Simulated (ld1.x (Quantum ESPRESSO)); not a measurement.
# A PAW potential for Mo, from input to tests, part 2 of 2

Aim: build the potential from the settings below, then test how well it stands in for the atom: other configurations, scattering, ghost states and the plane-wave cutoff that it needs.

ld1.x (Quantum ESPRESSO) 7.5; LDA (PW92), scalar-relativistic. Step numbers count through all parts.

**3. Testing the new file in other configurations**

The input, Mo.test.in:

```
 &input
   title='Mo', zed=42., rel=1, dft='PW', iswitch=2,
   config='[Kr] 4d6 5s0 5p0'
 /
 &test
   file_pseudo='Mo.UPF', nconf=10,
   configts(1)='4s2 4p6 4d6 5s0 5p0',
   configts(2)='4s2 4p6 4d5 5s1 5p0',
   configts(3)='4s2 4p6 4d5 5s0 5p0',
   configts(4)='4s2 4p6 4d4 5s0 5p0',
   configts(5)='4s2 4p6 4d4 5s1 5p0',
   configts(6)='4s2 4p6 4d5.5 5s0.5 5p0',
   configts(7)='4s2 4p6 4d4 5s2 5p0',
   configts(8)='4s2 4p6 4d3 5s0 5p0',
   configts(9)='4s2 4p6 4d6 5s0 5p0', lsdts(9)=1,
   configts(10)='4s2 4p6 4d5 5s1 5p0', lsdts(10)=1
 /
```

Run with:

```bash
ld1.x < Mo.test.in > Mo.test.out
```

Mo.test.out, the pseudopotential blocks, each with the warnings that came before it:

```text
     ---------------------- Testing the pseudopotential ----------------------

     Mo
     scalar relativistic calculation

     atomic number is 42.00   valence charge is 14.00
     dft =SLA  PW   NOGX NOGC   lsd =0 sic =0 latt =0  beta=0.20 tr2=1.0E-14
     mesh =1229 r(mesh) = 100.71859 xmin = -7.00 dx = 0.01250

     n l     nl             e AE (Ry)        e PS (Ry)    De AE-PS (Ry)
     1 0     4S   1( 2.00)       -4.58086       -4.58086       -0.00000
     2 1     4P   1( 6.00)       -2.68904       -2.68904        0.00000
     3 2     4D   1( 6.00)       -0.18474       -0.18474        0.00000
     2 0     5S   1( 0.00)       -0.27287       -0.27287       -0.00000
     3 1     5P   1( 0.00)       -0.06336       -0.06336       -0.00000

     eps = 3.2E-18  iter =  6

     Etot =   -8088.778048 Ry,   -4044.389024 Ha, -110053.431859 eV
     Etotps =  -354.533840 Ry,    -177.266920 Ha,   -4823.678624 eV

     Ekin =     193.969770 Ry,      96.984885 Ha,    2639.093165 eV
     Encl =    -424.578128 Ry,    -212.289064 Ha,   -5776.679713 eV
     Ehrt =     114.691597 Ry,      57.345799 Ha,    1560.458673 eV
     Ecxc =    -238.617079 Ry,    -119.308539 Ha,   -3246.550749 eV
     (Ecc =     -58.824999 Ry,     -29.412499 Ha,    -800.354884 eV)

     ---------------------- End of pseudopotential test ----------------------

     ---------------------- Testing the pseudopotential ----------------------

     Mo
     scalar relativistic calculation

     atomic number is 42.00   valence charge is 14.00
     dft =SLA  PW   NOGX NOGC   lsd =0 sic =0 latt =0  beta=0.20 tr2=1.0E-14
     mesh =1229 r(mesh) = 100.71859 xmin = -7.00 dx = 0.01250

     n l     nl             e AE (Ry)        e PS (Ry)    De AE-PS (Ry)
     1 0     4S   1( 2.00)       -4.73513       -4.72207       -0.01306  !
     2 1     4P   1( 6.00)       -2.83630       -2.82520       -0.01111  !
     3 2     4D   1( 5.00)       -0.28905       -0.28070       -0.00835  !
     2 0     5S   1( 1.00)       -0.31766       -0.31726       -0.00040
     3 1     5P   1( 0.00)       -0.08532       -0.08301       -0.00231

     eps = 8.4E-15  iter = 18

     Etot =   -8088.838139 Ry,   -4044.419069 Ha, -110054.249435 eV
     Etotps =  -354.597812 Ry,    -177.298906 Ha,   -4824.549014 eV
     dEtot_ae =      -0.060091 Ry
     dEtot_ps =      -0.063972 Ry,   Delta E=       0.003882 Ry

     Ekin =     195.212529 Ry,      97.606264 Ha,    2656.001760 eV
     Encl =    -424.323280 Ry,    -212.161640 Ha,   -5773.212330 eV
     Ehrt =     112.982400 Ry,      56.491200 Ha,    1537.203868 eV
     Ecxc =    -238.469461 Ry,    -119.234731 Ha,   -3244.542311 eV
     (Ecc =     -58.824999 Ry,     -29.412499 Ha,    -800.354884 eV)

     ---------------------- End of pseudopotential test ----------------------

     ---------------------- Testing the pseudopotential ----------------------

     Mo
     scalar relativistic calculation

     atomic number is 42.00   valence charge is 14.00
     dft =SLA  PW   NOGX NOGC   lsd =0 sic =0 latt =0  beta=0.20 tr2=1.0E-14
     mesh =1229 r(mesh) = 100.71859 xmin = -7.00 dx = 0.01250

     n l     nl             e AE (Ry)        e PS (Ry)    De AE-PS (Ry)
     1 0     4S   1( 2.00)       -5.23802       -5.21622       -0.02179  !
     2 1     4P   1( 6.00)       -3.34134       -3.32358       -0.01775  !
     3 2     4D   1( 5.00)       -0.78342       -0.77200       -0.01142  !
     2 0     5S   1( 0.00)       -0.74546       -0.74469       -0.00077
     3 1     5P   1( 0.00)       -0.44582       -0.44196       -0.00386

     eps = 3.0E-16  iter = 20

     Etot =   -8088.310570 Ry,   -4044.155285 Ha, -110047.071493 eV
     Etotps =  -354.070753 Ry,    -177.035377 Ha,   -4817.378012 eV
     dEtot_ae =       0.467478 Ry
     dEtot_ps =       0.463086 Ry,   Delta E=       0.004392 Ry

     Ekin =     195.936871 Ry,      97.968436 Ha,    2665.856941 eV
     Encl =    -418.032385 Ry,    -209.016192 Ha,   -5687.620342 eV
     Ehrt =     106.249711 Ry,      53.124855 Ha,    1445.600958 eV
     Ecxc =    -238.224950 Ry,    -119.112475 Ha,   -3241.215569 eV
     (Ecc =     -58.824999 Ry,     -29.412499 Ha,    -800.354884 eV)

     ---------------------- End of pseudopotential test ----------------------

     Warning: n=2, l=1 expected 0 nodes, found 1
     ---------------------- Testing the pseudopotential ----------------------

     Mo
     scalar relativistic calculation

     atomic number is 42.00   valence charge is 14.00
     dft =SLA  PW   NOGX NOGC   lsd =0 sic =0 latt =0  beta=0.20 tr2=1.0E-14
     mesh =1229 r(mesh) = 100.71859 xmin = -7.00 dx = 0.01250

     n l     nl             e AE (Ry)        e PS (Ry)    De AE-PS (Ry)
     1 0     4S   1( 2.00)       -6.09115       -6.03775       -0.05341  !
     2 1     4P   1( 6.00)       -4.18199       -4.13640       -0.04559  !
     3 2     4D   1( 4.00)       -1.54769       -1.51590       -0.03179  !
     2 0     5S   1( 0.00)       -1.32284       -1.31480       -0.00805  !
     3 1     5P   1( 0.00)       -0.94218       -0.92347       -0.01871  !

     eps = 9.1E-15  iter = 25

     Etot =   -8087.156557 Ry,   -4043.578279 Ha, -110031.370356 eV
     Etotps =  -352.938490 Ry,    -176.469245 Ha,   -4801.972790 eV
     dEtot_ae =       1.621491 Ry
     dEtot_ps =       1.595349 Ry,   Delta E=       0.026141 Ry

     Ekin =     197.389152 Ry,      98.694576 Ha,    2685.616233 eV
     Encl =    -408.886232 Ry,    -204.443116 Ha,   -5563.180594 eV
     Ehrt =      96.189650 Ry,      48.094825 Ha,    1308.726861 eV
     Ecxc =    -237.631061 Ry,    -118.815530 Ha,   -3233.135290 eV
     (Ecc =     -58.824999 Ry,     -29.412499 Ha,    -800.354884 eV)

     ---------------------- End of pseudopotential test ----------------------

     ---------------------- Testing the pseudopotential ----------------------

     Mo
     scalar relativistic calculation

     atomic number is 42.00   valence charge is 14.00
     dft =SLA  PW   NOGX NOGC   lsd =0 sic =0 latt =0  beta=0.20 tr2=1.0E-14
     mesh =1229 r(mesh) = 100.71859 xmin = -7.00 dx = 0.01250

     n l     nl             e AE (Ry)        e PS (Ry)    De AE-PS (Ry)
     1 0     4S   1( 2.00)       -5.47342       -5.43350       -0.03993  !
     2 1     4P   1( 6.00)       -3.56517       -3.53049       -0.03468  !
     3 2     4D   1( 4.00)       -0.95352       -0.92924       -0.02428  !
     2 0     5S   1( 1.00)       -0.82922       -0.82438       -0.00485
     3 1     5P   1( 0.00)       -0.50782       -0.49416       -0.01366  !

     eps = 1.4E-16  iter = 23

     Etot =   -8088.231017 Ry,   -4044.115508 Ha, -110045.989121 eV
     Etotps =  -354.006848 Ry,    -177.003424 Ha,   -4816.508540 eV
     dEtot_ae =       0.547031 Ry
     dEtot_ps =       0.526991 Ry,   Delta E=       0.020040 Ry

     Ekin =     196.892173 Ry,      98.446086 Ha,    2678.854478 eV
     Encl =    -416.682294 Ry,    -208.341147 Ha,   -5669.251426 eV
     Ehrt =     103.735848 Ry,      51.867924 Ha,    1411.398117 eV
     Ecxc =    -237.952575 Ry,    -118.976287 Ha,   -3237.509709 eV
     (Ecc =     -58.824999 Ry,     -29.412499 Ha,    -800.354884 eV)

     ---------------------- End of pseudopotential test ----------------------

     ---------------------- Testing the pseudopotential ----------------------

     Mo
     scalar relativistic calculation

     atomic number is 42.00   valence charge is 14.00
     dft =SLA  PW   NOGX NOGC   lsd =0 sic =0 latt =0  beta=0.20 tr2=1.0E-14
     mesh =1229 r(mesh) = 100.71859 xmin = -7.00 dx = 0.01250

     n l     nl             e AE (Ry)        e PS (Ry)    De AE-PS (Ry)
     1 0     4S   1( 2.00)       -4.65214       -4.64646       -0.00569  !
     2 1     4P   1( 6.00)       -2.75714       -2.75246       -0.00468
     3 2     4D   1( 5.50)       -0.23248       -0.22901       -0.00347
     2 0     5S   1( 0.50)       -0.29362       -0.29378        0.00017
     3 1     5P   1( 0.00)       -0.07324       -0.07252       -0.00072

     eps = 4.7E-15  iter = 20

     Etot =   -8088.815530 Ry,   -4044.407765 Ha, -110053.941826 eV
     Etotps =  -354.572262 Ry,    -177.286131 Ha,   -4824.201382 eV
     dEtot_ae =      -0.037482 Ry
     dEtot_ps =      -0.038422 Ry,   Delta E=       0.000940 Ry

     Ekin =     194.598416 Ry,      97.299208 Ha,    2647.646329 eV
     Encl =    -424.512096 Ry,    -212.256048 Ha,   -5775.781300 eV
     Ehrt =     113.891140 Ry,      56.945570 Ha,    1549.567905 eV
     Ecxc =    -238.549722 Ry,    -119.274861 Ha,   -3245.634316 eV
     (Ecc =     -58.824999 Ry,     -29.412499 Ha,    -800.354884 eV)

     ---------------------- End of pseudopotential test ----------------------

     ---------------------- Testing the pseudopotential ----------------------

     Mo
     scalar relativistic calculation

     atomic number is 42.00   valence charge is 14.00
     dft =SLA  PW   NOGX NOGC   lsd =0 sic =0 latt =0  beta=0.20 tr2=1.0E-14
     mesh =1229 r(mesh) = 100.71859 xmin = -7.00 dx = 0.01250

     n l     nl             e AE (Ry)        e PS (Ry)    De AE-PS (Ry)
     1 0     4S   1( 2.00)       -4.93313       -4.90319       -0.02994  !
     2 1     4P   1( 6.00)       -3.02449       -2.99768       -0.02681  !
     3 2     4D   1( 4.00)       -0.42616       -0.40724       -0.01893  !
     2 0     5S   1( 2.00)       -0.37293       -0.37010       -0.00283
     3 1     5P   1( 0.00)       -0.11353       -0.10563       -0.00790  !

     eps = 9.1E-15  iter = 22

     Etot =   -8088.827530 Ry,   -4044.413765 Ha, -110054.105104 eV
     Etotps =  -354.599652 Ry,    -177.299826 Ha,   -4824.574050 eV
     dEtot_ae =      -0.049483 Ry
     dEtot_ps =      -0.065813 Ry,   Delta E=       0.016330 Ry

     Ekin =     196.335331 Ry,      98.167665 Ha,    2671.278260 eV
     Encl =    -423.533063 Ry,    -211.766532 Ha,   -5762.460886 eV
     Ehrt =     110.865281 Ry,      55.432640 Ha,    1508.398988 eV
     Ecxc =    -238.267201 Ry,    -119.133600 Ha,   -3241.790412 eV
     (Ecc =     -58.824999 Ry,     -29.412499 Ha,    -800.354884 eV)

     ---------------------- End of pseudopotential test ----------------------

     Warning: n=1, l=0 expected 0 nodes, found 1
     Warning: n=3, l=2 expected 0 nodes, found 1
     ---------------------- Testing the pseudopotential ----------------------

     Mo
     scalar relativistic calculation

     atomic number is 42.00   valence charge is 14.00
     dft =SLA  PW   NOGX NOGC   lsd =0 sic =0 latt =0  beta=0.20 tr2=1.0E-14
     mesh =1229 r(mesh) = 100.71859 xmin = -7.00 dx = 0.01250

     n l     nl             e AE (Ry)        e PS (Ry)    De AE-PS (Ry)
     1 0     4S   1( 2.00)       -7.08393       -6.99795       -0.08598  !
     2 1     4P   1( 6.00)       -5.15527       -5.07991       -0.07537  !
     3 2     4D   1( 3.00)       -2.43373       -2.39944       -0.03429  !
     2 0     5S   1( 0.00)       -1.97906       -1.96148       -0.01758  !
     3 1     5P   1( 0.00)       -1.52343       -1.47213       -0.05130  !

     eps = 3.1E-15  iter = 59

     Etot =   -8085.174857 Ry,   -4042.587428 Ha, -110004.407948 eV
     Etotps =  -350.992417 Ry,    -175.496209 Ha,   -4775.495115 eV
     dEtot_ae =       3.603191 Ry
     dEtot_ps =       3.541423 Ry,   Delta E=       0.061768 Ry

     Ekin =     199.816647 Ry,      99.908324 Ha,    2718.643986 eV
     Encl =    -399.162061 Ry,    -199.581031 Ha,   -5430.876514 eV
     Ehrt =      85.285579 Ry,      42.642789 Ha,    1160.369412 eV
     Ecxc =    -236.932582 Ry,    -118.466291 Ha,   -3223.631998 eV
     (Ecc =     -58.824999 Ry,     -29.412499 Ha,    -800.354884 eV)

     ---------------------- End of pseudopotential test ----------------------

     ---------------------- Testing the pseudopotential ----------------------

     Mo
     scalar relativistic calculation

     atomic number is 42.00   valence charge is 14.00
     dft =SLA  PW   NOGX NOGC   lsd =1 sic =0 latt =0  beta=0.20 tr2=1.0E-14
     mesh =1229 r(mesh) = 100.71859 xmin = -7.00 dx = 0.01250

     n l     nl             e AE (Ry)        e PS (Ry)    De AE-PS (Ry)
     1 0     4S   1( 1.00)       -4.61985       -4.62316        0.00331
     2 1     4P   1( 3.00)       -2.73398       -2.73593        0.00195
     3 2     4D   1( 5.00)       -0.23301       -0.23314        0.00013
     2 0     5S   1( 0.00)       -0.30142       -0.30103       -0.00039
     3 1     5P   1( 0.00)       -0.07599       -0.07596       -0.00004
     1 0     4S   2( 1.00)       -4.48602       -4.48708        0.00106
     2 1     4P   2( 3.00)       -2.58831       -2.58932        0.00101
     3 2     4D   2( 1.00)       -0.09188       -0.09342        0.00154
     2 0     5S   2( 0.00)       -0.21999       -0.21964       -0.00035
     3 1     5P   2( 0.00)       -0.04194       -0.04184       -0.00010

     eps = 7.4E-15  iter = 22

     Etot =   -8088.919094 Ry,   -4044.459547 Ha, -110055.350888 eV
     Etotps =  -354.673449 Ry,    -177.336725 Ha,   -4825.578111 eV
     dEtot_ae =      -0.141046 Ry
     dEtot_ps =      -0.139610 Ry,   Delta E=      -0.001436 Ry

     Ekin =     193.848309 Ry,      96.924154 Ha,    2637.440598 eV
     Encl =    -424.697375 Ry,    -212.348688 Ha,   -5778.302156 eV
     Ehrt =     114.959622 Ry,      57.479811 Ha,    1564.105334 eV
     Ecxc =    -238.784004 Ry,    -119.392002 Ha,   -3248.821887 eV
     (Ecc =     -58.824999 Ry,     -29.412499 Ha,    -800.354884 eV)

     ---------------------- End of pseudopotential test ----------------------

     ---------------------- Testing the pseudopotential ----------------------

     Mo
     scalar relativistic calculation

     atomic number is 42.00   valence charge is 14.00
     dft =SLA  PW   NOGX NOGC   lsd =1 sic =0 latt =0  beta=0.20 tr2=1.0E-14
     mesh =1229 r(mesh) = 100.71859 xmin = -7.00 dx = 0.01250

     n l     nl             e AE (Ry)        e PS (Ry)    De AE-PS (Ry)
     1 0     4S   1( 1.00)       -4.77080       -4.76703       -0.00377
     2 1     4P   1( 3.00)       -2.87990       -2.87564       -0.00426
     3 2     4D   1( 5.00)       -0.34323       -0.33595       -0.00728  !
     2 0     5S   1( 1.00)       -0.35521       -0.35410       -0.00111
     3 1     5P   1( 0.00)       -0.10386       -0.10125       -0.00261
     1 0     4S   2( 1.00)       -4.58685       -4.57558       -0.01127  !
     2 1     4P   2( 3.00)       -2.67889       -2.66885       -0.01004  !
     3 2     4D   2( 0.00)       -0.12618       -0.12333       -0.00286
     2 0     5S   2( 0.00)       -0.20041       -0.20128        0.00087
     3 1     5P   2( 0.00)       -0.02307       -0.02280       -0.00027

     eps = 5.6E-15  iter = 17

     Etot =   -8089.138066 Ry,   -4044.569033 Ha, -110058.330150 eV
     Etotps =  -354.892633 Ry,    -177.446317 Ha,   -4828.560258 eV
     dEtot_ae =      -0.360018 Ry
     dEtot_ps =      -0.358793 Ry,   Delta E=      -0.001224 Ry

     Ekin =     194.811756 Ry,      97.405878 Ha,    2650.548965 eV
     Encl =    -424.429944 Ry,    -212.214972 Ha,   -5774.663574 eV
     Ehrt =     113.526265 Ry,      56.763133 Ha,    1544.603529 eV
     Ecxc =    -238.800710 Ry,    -119.400355 Ha,   -3249.049178 eV
     (Ecc =     -58.824999 Ry,     -29.412499 Ha,    -800.354884 eV)

     ---------------------- End of pseudopotential test ----------------------
```

Energies count from the reference configuration 4s2 4p6 4d6 5s0 5p0; the error is all-electron less pseudo. Spin-polarised rows fill open shells by Hund's rule and count from the unpolarised reference. A star marks tests that logged a warning.

| valence configuration | charge | ΔE all-electron (eV) | error AE − PS (meV) |
| --- | --- | --- | --- |
| 4s2 4p6 4d5 5s1 5p0 | 0 | -0.818 | +53 |
| 4s2 4p6 4d5 5s0 5p0 | +1 | 6.360 | +60 |
| 4s2 4p6 4d4 5s0 5p0 * | +2 | 22.062 | +356 |
| 4s2 4p6 4d4 5s1 5p0 | +1 | 7.443 | +273 |
| 4s2 4p6 4d5.5 5s0.5 5p0 | 0 | -0.510 | +13 |
| 4s2 4p6 4d4 5s2 5p0 | 0 | -0.673 | +222 |
| 4s2 4p6 4d3 5s0 5p0 * | +3 | 49.024 | +840 |
| 4s2 4p6 4d6 5s0 5p0 (spin-polarised) | 0 | -1.919 | -20 |
| 4s2 4p6 4d5 5s1 5p0 (spin-polarised) | 0 | -4.898 | -17 |

**4. Scattering by logarithmic derivatives**

Taken from the files of the generation run. The phase is arctan(r·u′/u) with u = r·R, unwrapped, with energies in Ry. A pole is an energy at which the radial function vanishes at the test radius. The pseudo phase is shifted by a multiple of π to meet the all-electron one at the reference energy. Levels narrower than the energy grid can be missing from the poles. Left out: p, d, where the overlap operator is not positive , so their phases aren't trusted. The last column is the largest difference on the grid between −1 and +1 Ry.

| channel | radius (bohr) | reference (Ry) | poles AE | poles PS | window around the reference with phases within 0.05 rad (Ry) | largest difference near zero (rad) |
| --- | --- | --- | --- | --- | --- | --- |
| s | 2.63 | -0.27 | -4.54, 2.77 | -4.54, 2.78 | the whole range | 0.000 |

Phases (rad) along the scan:

| E (Ry) | s AE | s PS |
| --- | --- | --- |
| -7.00 | 1.414 | 1.414 |
| -6.48 | 1.405 | 1.405 |
| -5.96 | 1.395 | 1.395 |
| -5.44 | 1.379 | 1.379 |
| -4.92 | 1.341 | 1.341 |
| -4.40 | -1.705 | -1.705 |
| -3.88 | -1.766 | -1.766 |
| -3.36 | -1.794 | -1.793 |
| -2.84 | -1.823 | -1.823 |
| -2.32 | -1.861 | -1.861 |
| -1.80 | -1.917 | -1.917 |
| -1.28 | -2.009 | -2.009 |
| -0.76 | -2.195 | -2.195 |
| -0.24 | -2.690 | -2.690 |
| 0.28 | -3.733 | -3.732 |
| 0.80 | -4.298 | -4.298 |
| 1.32 | -4.507 | -4.507 |
| 1.84 | -4.610 | -4.610 |
| 2.36 | -4.675 | -4.674 |
| 2.88 | -4.722 | -4.721 |
| 3.40 | -4.761 | -4.760 |
| 3.92 | -4.799 | -4.797 |
| 4.44 | -4.839 | -4.836 |
| 4.96 | -4.889 | -4.883 |

**5. Plane-wave convergence, by spherical Bessel functions**

This step uses the generator's waves and projectors in a separate script. Basis: spherical Bessel functions vanishing at 20 bohr, q² up to the cutoff; potential fixed at the reference.

No cutoffs are read. The overlap operator is not positive in p, d (lowest eigenvalue -1.583), so the test is not defined there. The ghost test is not conclusive.

**6. Summary of results**

This closing draws on all 2 parts.

| quantity | value |
| --- | --- |
| cutoffs | not determined |
| bound ghosts | not determined |
| largest test error (AE − PS), unpolarised tests | +840 meV, for 4s2 4p6 4d3 5s0 5p0 (one of 2 tests with a warning) |
| largest phase difference near zero energy, channels read | 0.000 rad |
| lowest eigenvalue of the overlap (Bessel basis) | -1.583 (d) |
| density cutoff estimated by the generator | 127 Ry |

What this shows: The overlap operator is not positive definite in p, d, so a plane-wave run would break down once the basis is large enough. The worst unpolarised test, 4s2 4p6 4d3 5s0 5p0, is off by 840 meV on 49.0 eV; by total energies transferability rates as poor. That test lies far up in energy; among those under 40 eV, nearer to bonding, the largest error is 356 meV. No cutoffs are read. Ghosts could not be judged. Near zero energy the phases of the channels with partial waves that could be evaluated agree within 0.001 rad.

The run behind this took 3.2 s of wall time on one thread of Arm Neoverse V1. The machine was shared, so the time is rough.
